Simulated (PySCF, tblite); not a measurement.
# C₅H₁₁NS: Lewis adducts, NMR shifts

What do calculations give for the Lewis adducts, NMR shifts of C₅H₁₁NS (`CC(C)CC(N)=S`)?

Programs: tblite 0.8.0 and PySCF 2.14.0, with routines of our own; each step states its level. All values are computed. Atoms count from 0.

### 1 The starting structure

18 atoms, charge 0, multiplicity 1; geometry from: start built from the parent or by distance geometry.

### 2 Geometry optimisation with GFN2-xTB

Job settings and geometry (Å):

```
{"job": {"kind": "relax", "xc": "GFN2-xTB", "basis": "xTB"}, "charge": 0, "multiplicity": 1}
C     -1.566400     1.476600     0.134000
C     -0.764100     0.207000     0.192900
C     -0.977700    -0.651900    -1.035000
C      0.731400     0.564100     0.385400
C      1.579800    -0.651900     0.791600
N      2.137500    -1.341300    -0.256900
S      1.826300    -1.133800     2.342400
H     -2.636500     1.262000     0.035000
H     -1.454600     2.071200     1.049500
H     -1.289100     2.098400    -0.707200
H     -1.111900    -0.380900     1.074500
H     -2.074300    -0.831000    -1.184100
H     -0.623800    -0.141500    -1.917600
H     -0.503800    -1.624200    -0.968100
H      0.833600     1.328400     1.189500
H      1.125400     0.995700    -0.494600
H      2.723100    -2.143500    -0.038600
H      2.027600    -1.090900    -1.222700
```

Launch:

```console
$ OMP_NUM_THREADS=1 python redox_run.py task.json out
```

This one command runs all jobs of the session in turn.

What it wrote:

```text
step      E/eV     max force
  0    -611.62941    1.946
  1    -611.73185    0.574
  2    -611.74456    0.306
  3    -611.75422    0.253
  4    -611.75981    0.228
  5    -611.76454    0.169
  6    -611.76716    0.106
  7    -611.76823    0.072
  8    -611.76882    0.066
  9    -611.76932    0.068
 10    -611.76977    0.063
 11    -611.77018    0.056
 12    -611.77062    0.057
 13    -611.77111    0.060
 14    -611.77154    0.055
 15    -611.77185    0.036
 16    -611.77208    0.040
 17    -611.77232    0.044
 18    -611.77257    0.041
 19    -611.77283    0.041
 20    -611.77311    0.044
 21    -611.77345    0.051
 22    -611.77384    0.063
 23    -611.77422    0.046
 24    -611.77451    0.031
 25    -611.77474    0.034
 26    -611.77497    0.043
 27    -611.77520    0.041
 28    -611.77542    0.044
 29    -611.77562    0.041
 30    -611.77582    0.036
 31    -611.77598    0.035
 32    -611.77612    0.027
 33    -611.77625    0.031
 34    -611.77638    0.026
 35    -611.77649    0.028
 36    -611.77658    0.022
 37    -611.77667    0.025
 38    -611.77678    0.026
 39    -611.77695    0.044
 40    -611.77718    0.050
 41    -611.77745    0.036
 42    -611.77770    0.038
 43    -611.77793    0.037
 44    -611.77814    0.036
 45    -611.77834    0.036
 46    -611.77855    0.036
 47    -611.77881    0.041
 48    -611.77910    0.046
 49    -611.77938    0.046
 50    -611.77960    0.035
 51    -611.77981    0.037
 52    -611.78006    0.047
 53    -611.78038    0.060
 54    -611.78071    0.049
 55    -611.78102    0.033
 56    -611.78120    0.039
 57    -611.78146    0.037
 58    -611.78161    0.026
 59    -611.78169    0.022
 60    -611.78175    0.020
 61    -611.78184    0.028
 62    -611.78196    0.032
 63    -611.78207    0.021
 64    -611.78214    0.020
 65    -611.78220    0.021
 66    -611.78227    0.023
 67    -611.78234    0.020
 68    -611.78238    0.013
 69    -611.78241    0.014
 70    -611.78244    0.014
 71    -611.78248    0.018
 72    -611.78253    0.015
 73    -611.78257    0.014
 74    -611.78260    0.014
 75    -611.78264    0.016
 76    -611.78269    0.016
 77    -611.78275    0.018
 78    -611.78282    0.024
 79    -611.78289    0.021
 80    -611.78296    0.019
 81    -611.78301    0.021
 82    -611.78305    0.017
 83    -611.78308    0.016
 84    -611.78310    0.013
 85    -611.78311    0.007
```

Relaxation path: (not every step is listed)

```tsv
step	energy from step 0 (eV)	largest force (eV/Å)
0	0.0000	1.9458
1	-0.1024	0.5740
2	-0.1151	0.3063
3	-0.1248	0.2532
4	-0.1304	0.2276
5	-0.1351	0.1691
6	-0.1377	0.1058
7	-0.1388	0.0717
8	-0.1394	0.0661
15	-0.1424	0.0357
22	-0.1444	0.0629
29	-0.1462	0.0406
36	-0.1472	0.0223
43	-0.1485	0.0366
50	-0.1502	0.0345
57	-0.1521	0.0373
64	-0.1527	0.0200
71	-0.1531	0.0177
78	-0.1534	0.0240
80	-0.1535	0.0190
81	-0.1536	0.0215
82	-0.1536	0.0171
83	-0.1537	0.0159
84	-0.1537	0.0132
85	-0.1537	0.0073
```

Close pairs (by a distance rule), those that changed most:

```tsv
bond	before (Å)	after (Å)	change (Å)
C3–C4	1.537	1.497	-0.041
C3–H15	1.056	1.093	+0.037
C2–H11	1.121	1.087	-0.034
C4–N5	1.373	1.342	-0.031
C3–H14	1.114	1.091	-0.023
C0–C1	1.503	1.525	+0.022
C1–H10	1.115	1.095	-0.021
C1–C2	1.514	1.526	+0.012
```

The end geometry stands in the next job.

### 3 Harmonic vibrations with GFN2-xTB

Job settings and geometry (Å):

```
{"job": {"kind": "ir", "xc": "GFN2-xTB", "basis": "xTB"}, "charge": 0, "multiplicity": 1}
C     -1.556488     1.523269     0.097047
C     -0.772658     0.223436     0.248355
C     -1.033024    -0.704282    -0.934996
C      0.730395     0.530284     0.380335
C      1.512198    -0.706158     0.696169
N      2.271865    -1.222216    -0.282489
S      1.438180    -1.429902     2.165211
H     -2.620376     1.314110     0.016593
H     -1.399360     2.170722     0.956448
H     -1.243897     2.056970    -0.798705
H     -1.091264    -0.279685     1.166802
H     -2.096051    -0.916395    -1.019813
H     -0.702839    -0.243003    -1.864707
H     -0.509107    -1.648963    -0.807515
H      0.865819     1.240119     1.198103
H      1.093875     0.987256    -0.543844
H      2.788885    -2.067116    -0.100435
H      2.306327    -0.815810    -1.202537
```

What it wrote:

```text
mode    cm-1     km/mol
  1      32.3      7.33
  2      68.1      4.00
  3     147.2      0.89
  4     211.6      0.74
  5     235.6      2.38
  6     295.7      2.85
  7     303.0    184.40
  8     353.2      2.62
  9     368.5      1.15
 10     410.0      2.87
 11     445.1      2.17
 12     542.0     34.95
 13     564.3      0.40
 14     791.7      1.87
 15     867.7      0.87
 16     908.2      4.05
 17     950.7      1.17
 18     956.0      1.25
 19     987.3      2.37
 20     990.3      0.71
 21    1086.2     11.84
 22    1144.4      5.84
 23    1179.1     28.71
 24    1212.5     14.45
 25    1262.9     19.47
 26    1275.3     75.46
 27    1324.5     17.45
 28    1330.4      7.49
 29    1365.4     51.42
 30    1409.8      6.50
 31    1422.6      2.40
 32    1461.9     13.29
 33    1485.0    281.27
 34    1496.2      0.62
 35    1500.1      0.83
 36    1505.5      1.20
 37    1511.2     13.86
 38    2947.7      1.39
 39    2957.7     54.63
 40    2987.9     10.26
 41    3015.9     20.01
 42    3025.8     64.84
 43    3033.8     28.78
 44    3038.1     30.25
 45    3043.0     29.27
 46    3045.1     42.51
 47    3440.6     25.58
 48    3511.0      8.52
ZPE 403.429  H(298)-E 430.125  G(298)-E 315.375 kJ/mol  S 384.87 J/(mol K)
```

The strongest bands and the atoms that carry them (share of the mass-weighted mode):

```tsv
cm⁻¹	km/mol	atoms
303	184.4	H17 68 %, N5 15 %, H16 12 %
542	35.0	H16 71 %, H17 20 %
1275	75.5	C4 38 %, C3 17 %, H14 13 %
1365	51.4	C4 34 %, H17 24 %, H16 20 %
1485	281.3	N5 29 %, C4 23 %, H16 22 %, H17 19 %
2958	54.6	H15 72 %, H10 20 %
3026	64.8	H9 80 %
3045	42.5	H11 54 %, H7 30 %
```

### 4 Geometry optimisation at PBE0-D3(BJ)/ma-def2-SVP

Settings changed since step 3:

```diff
@@ -1,2 +1,2 @@
-{"job": {"kind": "ir", "xc": "GFN2-xTB", "basis": "xTB"}, "charge": 0, "multiplicity": 1}
+{"job": {"xc": "PBE0", "basis": "ma-def2-SVP", "d3": "d3bj", "grid": 1, "kind": "geom"}, "charge": 0, "multiplicity": 1}
 C     -1.556488     1.523269     0.097047
```

What it wrote:

```text
step   0  E = -649.39198918  max force = 0.013678
step   1  E = -649.39400312  max force = 0.002222
step   2  E = -649.39410824  max force = 0.000606
step   3  E = -649.39419690  max force = 0.001208
step   4  E = -649.39421188  max force = 0.000453
step   5  E = -649.39421144  max force = 0.000305
optimisation converged
```

Wall time 85 s (1 thread of Arm Neoverse V2, shared host); peak memory 0.78 GiB.

The steps of the relaxation:

```tsv
step	energy from step 0 (eV)	largest force component (eV/Å)
0	0.0000	0.7034
1	-0.0548	0.1143
2	-0.0577	0.0312
3	-0.0601	0.0621
4	-0.0605	0.0233
5	-0.0605	0.0157
```

Distances of close pairs at the start and the end, largest changes first:

```tsv
bond	before (Å)	after (Å)	change (Å)
C4–S6	1.639	1.656	+0.016
C2–H12	1.089	1.104	+0.015
C0–H9	1.089	1.103	+0.015
C0–H8	1.087	1.101	+0.014
C0–H7	1.087	1.101	+0.014
C2–H11	1.087	1.101	+0.013
C2–H13	1.088	1.101	+0.013
C3–H15	1.093	1.106	+0.013
```

The final coordinates are the input of the step that follows.

```tsv
at the end point	value
point group (found at 0.08 Å tolerance)	C1
rotational constants (GHz, main isotopes)	3.367, 1.260, 1.151
dipole moment (D)	4.36
```

### 5 Single point (C₅H₁₁NS): wB97X-D3(BJ)/ma-def2-SVP

Geometry: PBE0-D3(BJ)/ma-def2-SVP.

Job settings and geometry (Å):

```
{"job": {"kind": "sp", "xc": "wB97X", "basis": "ma-def2-SVP", "d3": "d3bj", "grid": 2}, "charge": 0, "multiplicity": 1}
C     -1.560035     1.528095     0.070302
C     -0.797916     0.222515     0.252416
C     -1.127655    -0.780147    -0.845621
C      0.709898     0.490825     0.330131
C      1.525729    -0.735670     0.651353
N      2.430099    -1.085696    -0.274770
S      1.310905    -1.599947     2.046930
H     -2.646291     1.348846     0.060561
H     -1.345570     2.239767     0.882795
H     -1.297633     2.016925    -0.883372
H     -1.083040    -0.221762     1.221926
H     -2.207748    -0.990019    -0.876523
H     -0.836885    -0.393529    -1.837999
H     -0.609958    -1.738374    -0.684893
H      0.905038     1.228584     1.124954
H      1.050901     0.940772    -0.620571
H      3.012053    -1.899592    -0.114883
H      2.548616    -0.555343    -1.128309
```

What it wrote:

```text
coarse grid: 14936 points
cycle   1  E = -649.8141628221  dE =  9.831e-01  |g| = 5.021e-01  |ddm| = 5.230e+00
cycle   2  E = -649.8231850896  dE = -9.022e-03  |g| = 5.560e-01  |ddm| = 2.425e+00
cycle   3  E = -649.9034511661  dE = -8.027e-02  |g| = 5.343e-02  |ddm| = 1.147e+00
cycle   4  E = -649.9043243715  dE = -8.732e-04  |g| = 2.224e-02  |ddm| = 1.806e-01
cycle   5  E = -649.9044800588  dE = -1.557e-04  |g| = 5.756e-03  |ddm| = 7.602e-02
cycle   6  E = -649.9044962025  dE = -1.614e-05  |g| = 3.273e-03  |ddm| = 2.904e-02
cycle   7  E = -649.9045011628  dE = -4.960e-06  |g| = 1.033e-03  |ddm| = 1.725e-02
final grid: 137872 points
cycle   8  E = -649.9671136281  dE = -2.427e-05  |g| = 3.257e-03  |ddm| = 5.465e-02
cycle   9  E = -649.9671145874  dE = -9.593e-07  |g| = 3.260e-03  |ddm| = 1.150e-02
cycle  10  E = -649.9671171860  dE = -2.599e-06  |g| = 3.439e-04  |ddm| = 5.814e-03
cycle  11  E = -649.9671172666  dE = -8.067e-08  |g| = 2.650e-04  |ddm| = 1.740e-03
cycle  12  E = -649.9671172969  dE = -3.023e-08  |g| = 6.578e-05  |ddm| = 9.500e-04
cycle  13  E = -649.9671173022  dE = -5.300e-09  |g| = 2.524e-05  |ddm| = 5.636e-04
converged SCF energy = -649.9671173022
```

Wall time 13 s (1 thread of Arm Neoverse V2, shared host); peak memory 0.93 GiB.

### 6 Geometry optimisation with GFN2-xTB

This step treats C₅H₁₂NS−, `CC(C)C[C@@H](N)[S-]`.

Job settings and geometry (Å):

```
{"job": {"kind": "relax", "xc": "GFN2-xTB", "basis": "xTB"}, "charge": -1, "multiplicity": 1}
C     -1.543800     1.522000     0.065000
C     -0.808600     0.231200     0.229400
C     -1.110200    -0.787800    -0.842400
C      0.707400     0.505400     0.309500
C      1.522500    -0.739500     0.662700
N      2.419100    -1.087400    -0.283500
S      1.311300    -1.594100     2.035900
H     -2.634800     1.357900     0.065600
H     -1.336600     2.232900     0.881600
H     -1.307000     2.014200    -0.878100
H     -1.090000    -0.225700     1.215100
H     -2.216200    -0.996700    -0.876600
H     -0.848100    -0.391200    -1.821400
H     -0.602500    -1.740300    -0.693800
H      0.897600     1.245500     1.125500
H      1.044500     0.942700    -0.599600
H      3.013300    -1.893400    -0.111900
H      2.545100    -0.566800    -1.131800
H      0.987900    -1.677900     0.487500
```

What it wrote:

```text
step      E/eV     max force
  0    -626.64613    9.376
  1    -628.27842    4.198
  2    -629.15664    2.706
  3    -629.71206    2.417
  4    -629.95124    2.124
  5    -630.21104    1.938
  6    -630.44849    1.297
  7    -630.53276    1.041
  8    -630.60036    0.547
  9    -630.63541    0.642
 10    -630.68408    0.773
 11    -630.70760    0.651
 12    -630.73179    0.319
 13    -630.74479    0.351
 14    -630.75670    0.343
 15    -630.77029    0.384
 16    -630.78831    0.390
 17    -630.80784    0.346
 18    -630.82183    0.273
 19    -630.82971    0.219
 20    -630.83637    0.223
 21    -630.84289    0.234
 22    -630.84970    0.199
 23    -630.85653    0.202
 24    -630.86293    0.228
 25    -630.86865    0.228
 26    -630.87414    0.212
 27    -630.88011    0.183
 28    -630.88672    0.192
 29    -630.89323    0.175
 30    -630.89825    0.161
 31    -630.90094    0.220
 32    -630.90340    0.196
 33    -630.90548    0.156
 34    -630.90907    0.124
 35    -630.91158    0.121
 36    -630.91523    0.158
 37    -630.91940    0.154
 38    -630.92462    0.173
 39    -630.93126    0.173
 40    -630.92536    0.591
 41    -630.93677    0.166
 42    -630.93859    0.140
 43    -630.94292    0.263
 44    -630.94450    0.118
 45    -630.94609    0.103
 46    -630.94857    0.118
 47    -630.95213    0.153
 48    -630.95578    0.184
 49    -630.95961    0.149
 50    -630.96253    0.266
 51    -630.96537    0.136
 52    -630.96846    0.145
 53    -630.97453    0.287
 54    -630.97685    0.241
 55    -630.98048    0.134
 56    -630.98350    0.328
 57    -630.98820    0.193
 58    -630.99184    0.130
 59    -630.99611    0.301
 60    -630.99892    0.241
 61    -631.00486    0.346
 62    -631.01089    0.180
 63    -631.01528    0.285
 64    -631.02134    0.217
 65    -631.02742    0.272
 66    -631.03831    0.245
 67    -631.04568    0.346
 68    -631.05534    0.311
 69    -631.05959    0.625
 70    -631.06989    0.327
 71    -631.07678    0.195
 72    -631.09380    0.235
 73    -631.10672    0.409
 74    -631.11783    0.256
 75    -631.12875    0.276
 76    -631.13487    0.198
 77    -631.13823    0.476
 78    -631.14426    0.164
 79    -631.14813    0.149
 80    -631.15471    0.195
 81    -631.15675    0.141
 82    -631.16023    0.101
 83    -631.16197    0.109
 84    -631.16419    0.097
 85    -631.16581    0.080
 86    -631.16695    0.079
 87    -631.16784    0.086
 88    -631.16881    0.072
 89    -631.17000    0.041
 90    -631.17044    0.041
 91    -631.17072    0.041
 92    -631.17096    0.041
 93    -631.17135    0.037
 94    -631.17184    0.050
 95    -631.17241    0.054
 96    -631.17304    0.075
 97    -631.17379    0.077
 98    -631.17461    0.054
 99    -631.17532    0.052
100    -631.17583    0.058
101    -631.17630    0.056
102    -631.17696    0.061
103    -631.17779    0.066
104    -631.17851    0.049
105    -631.17893    0.039
106    -631.17915    0.033
107    -631.17935    0.030
108    -631.17954    0.027
109    -631.17968    0.025
110    -631.17976    0.022
111    -631.17982    0.018
112    -631.17987    0.017
113    -631.17991    0.017
114    -631.17994    0.017
115    -631.17996    0.017
116    -631.18000    0.022
117    -631.18005    0.018
118    -631.18009    0.016
119    -631.18011    0.010
120    -631.18013    0.009
```

The steps of the relaxation: (not every step is listed)

```tsv
step	energy from step 0 (eV)	largest force (eV/Å)
0	0.0000	9.3761
1	-1.6323	4.1980
2	-2.5105	2.7060
3	-3.0659	2.4167
4	-3.3051	2.1236
5	-3.5649	1.9380
6	-3.8024	1.2968
7	-3.8866	1.0410
8	-3.9542	0.5468
18	-4.1757	0.2735
28	-4.2406	0.1920
38	-4.2785	0.1731
48	-4.3097	0.1844
58	-4.3457	0.1299
68	-4.4092	0.3113
78	-4.4981	0.1640
88	-4.5227	0.0716
98	-4.5285	0.0539
108	-4.5334	0.0273
115	-4.5338	0.0166
116	-4.5339	0.0220
117	-4.5339	0.0184
118	-4.5340	0.0158
119	-4.5340	0.0098
120	-4.5340	0.0092
```

Close pairs (by a distance rule), those that changed most:

```tsv
bond	before (Å)	after (Å)	change (Å)
S6–H18	1.584	2.396	+0.812
C4–S6	1.631	1.808	+0.176
C4–N5	1.349	1.470	+0.121
C2–H11	1.126	1.090	-0.036
C3–H15	1.064	1.097	+0.033
C0–C1	1.495	1.528	+0.033
C1–H10	1.122	1.097	-0.025
C3–H14	1.118	1.095	-0.023
```

The end geometry stands in the next job.

### 7 Vibrational analysis with GFN2-xTB

Job settings and geometry (Å):

```
{"job": {"kind": "ir", "xc": "GFN2-xTB", "basis": "xTB"}, "charge": -1, "multiplicity": 1}
C     -1.444188     1.536752     0.338554
C     -0.826576     0.148048     0.184629
C     -1.526262    -0.605854    -0.942848
C      0.679702     0.245283    -0.050161
C      1.410429    -1.074564     0.222510
N      2.825500    -0.883976    -0.128228
S      1.154996    -1.632549     1.922699
H     -2.517067     1.464407     0.518492
H     -0.992099     2.065264     1.175252
H     -1.286716     2.125502    -0.566328
H     -0.957733    -0.409411     1.120162
H     -2.591919    -0.703829    -0.734262
H     -1.405455    -0.077080    -1.889459
H     -1.106284    -1.602083    -1.048655
H      1.094654     0.989483     0.637107
H      0.893443     0.572737    -1.075175
H      3.202787    -0.197472     0.524980
H      3.306895    -1.755013     0.089864
H      1.036820    -1.854643    -0.460542
```

What it wrote:

```text
mode    cm-1     km/mol
  1      41.1      3.90
  2      90.7      8.07
  3     159.6      8.23
  4     205.0      0.15
  5     222.1      1.40
  6     268.1     30.92
  7     288.3     21.98
  8     322.7      2.89
  9     364.8     10.25
 10     394.5      1.73
 11     460.2      0.87
 12     468.5      3.27
 13     663.3      1.62
 14     871.4      3.12
 15     909.8     25.33
 16     942.6      2.74
 17     950.3      6.06
 18     984.9      7.06
 19     999.8    109.22
 20    1009.7     48.23
 21    1079.1      3.65
 22    1098.8     24.21
 23    1137.3     10.42
 24    1170.2     62.08
 25    1185.3     33.26
 26    1213.8     25.02
 27    1251.2     52.59
 28    1291.0     27.76
 29    1327.8     18.78
 30    1334.0     11.33
 31    1356.5     15.77
 32    1399.4      1.67
 33    1411.0      0.24
 34    1482.3      1.25
 35    1505.1      0.16
 36    1507.5      0.94
 37    1512.5      0.69
 38    1517.6      1.41
 39    1584.1     22.11
 40    2811.0    103.41
 41    2892.2    111.61
 42    2911.0     13.44
 43    2942.0     54.19
 44    2981.2      2.42
 45    2987.9    163.83
 46    2991.3      5.08
 47    2998.6    146.80
 48    3025.8     46.91
 49    3048.2     30.00
 50    3329.5     17.38
 51    3355.3     18.61
ZPE 432.186  H(298)-E 458.985  G(298)-E 343.916 kJ/mol  S 385.94 J/(mol K)
```

The strongest bands and the atoms that carry them (share of the mass-weighted mode):

```tsv
cm⁻¹	km/mol	atoms
1000	109.2	N5 26 %, C4 24 %
1170	62.1	H17 16 %, C1 15 %, C4 13 %, H18 11 %
1251	52.6	H18 33 %, H15 28 %
2811	103.4	H18 93 %
2892	111.6	H15 89 %
2942	54.2	H14 90 %
2988	163.8	H9 37 %, H12 35 %, H7 15 %
2999	146.8	H7 40 %, H11 36 %, H9 10 %
```

### 8 Relaxing the molecule at PBE0-D3(BJ)/ma-def2-SVP

This step treats C5H12NS−, `CC(C)C[C@@H](N)[S-]`.

Settings changed since step 7:

```diff
@@ -1,2 +1,2 @@
-{"job": {"kind": "ir", "xc": "GFN2-xTB", "basis": "xTB"}, "charge": -1, "multiplicity": 1}
+{"job": {"xc": "PBE0", "basis": "ma-def2-SVP", "d3": "d3bj", "grid": 1, "kind": "geom"}, "charge": -1, "multiplicity": 1}
 C     -1.444188     1.536752     0.338554
```

What it wrote:

```text
step   0  E = -650.02075251  max force = 0.014273
step   1  E = -650.02303084  max force = 0.002291
step   2  E = -650.02323383  max force = 0.000865
step   3  E = -650.02340398  max force = 0.001095
step   4  E = -650.02343764  max force = 0.000860
step   5  E = -650.02348200  max force = 0.000381
step   6  E = -650.02348196  max force = 0.000139
optimisation converged
```

It took 1.7 min on 1 thread of Arm Neoverse V2, shared host; peak memory 0.81 GiB.

Step by step:

```tsv
step	energy from step 0 (eV)	largest force component (eV/Å)
0	0.0000	0.7339
1	-0.0620	0.1178
2	-0.0675	0.0445
3	-0.0722	0.0563
4	-0.0731	0.0442
5	-0.0743	0.0196
6	-0.0743	0.0071
```

Distances of close pairs at the start and the end, largest changes first:

```tsv
bond	before (Å)	after (Å)	change (Å)
C4–S6	1.808	1.827	+0.019
C0–H8	1.088	1.103	+0.015
C2–H12	1.091	1.106	+0.015
C0–H9	1.091	1.105	+0.014
C2–H13	1.086	1.101	+0.014
C0–H7	1.090	1.104	+0.014
C2–H11	1.090	1.104	+0.014
C3–H15	1.097	1.110	+0.013
```

The next job starts from the end point, and lists it.

```tsv
at the end point	value
point group (found at 0.08 Å tolerance)	C1
rotational constants (GHz, main isotopes)	3.141, 1.229, 1.087
```

### 9 Single point (C5H12NS−): wB97X-D3(BJ)/ma-def2-SVP

Geometry: PBE0-D3(BJ)/ma-def2-SVP.

Job settings and geometry (Å):

```
{"job": {"kind": "sp", "xc": "wB97X", "basis": "ma-def2-SVP", "d3": "d3bj", "grid": 2}, "charge": -1, "multiplicity": 1}
C     -1.523575     1.522652     0.248944
C     -0.846572     0.156742     0.237515
C     -1.486203    -0.769323    -0.789892
C      0.658648     0.295904     0.032911
C      1.465344    -1.001386     0.094661
N      2.870949    -0.659704    -0.159784
S      1.198168    -1.945083     1.635892
H     -2.604736     1.438178     0.455322
H     -1.084874     2.178069     1.019633
H     -1.410987     2.035070    -0.724042
H     -0.967438    -0.318875     1.227868
H     -2.578177    -0.834277    -0.642094
H     -1.307022    -0.413660    -1.821256
H     -1.075662    -1.786046    -0.694477
H      1.054883     0.968699     0.817667
H      0.859873     0.786329    -0.942248
H      3.183510    -0.134915     0.660960
H      3.388868    -1.535312    -0.081299
H      1.155401    -1.634390    -0.758166
```

What it wrote:

```text
coarse grid: 15560 points
cycle   1  E = -650.4429937319  dE =  6.762e-01  |g| = 5.158e-01  |ddm| = 5.215e+00
cycle   2  E = -650.5091373058  dE = -6.614e-02  |g| = 3.650e-01  |ddm| = 3.054e+00
cycle   3  E = -650.5437394080  dE = -3.460e-02  |g| = 4.285e-02  |ddm| = 1.552e+00
cycle   4  E = -650.5443131869  dE = -5.738e-04  |g| = 2.575e-02  |ddm| = 2.228e-01
cycle   5  E = -650.5445075411  dE = -1.944e-04  |g| = 4.741e-03  |ddm| = 1.010e-01
cycle   6  E = -650.5445216981  dE = -1.416e-05  |g| = 1.522e-03  |ddm| = 4.804e-02
cycle   7  E = -650.5445232678  dE = -1.570e-06  |g| = 5.932e-04  |ddm| = 2.289e-02
final grid: 143248 points
cycle   8  E = -650.6072671341  dE = -2.547e-05  |g| = 2.643e-03  |ddm| = 5.701e-02
cycle   9  E = -650.6072682014  dE = -1.067e-06  |g| = 1.980e-03  |ddm| = 1.204e-02
cycle  10  E = -650.6072692050  dE = -1.004e-06  |g| = 2.597e-04  |ddm| = 4.898e-03
cycle  11  E = -650.6072692295  dE = -2.457e-08  |g| = 1.355e-04  |ddm| = 2.098e-03
cycle  12  E = -650.6072692349  dE = -5.356e-09  |g| = 2.215e-05  |ddm| = 5.986e-04
converged SCF energy = -650.6072692349
```

Wall time 13 s (1 thread of Arm Neoverse V2, shared host); peak memory 0.98 GiB.

(Continued in part 2 of 3.)
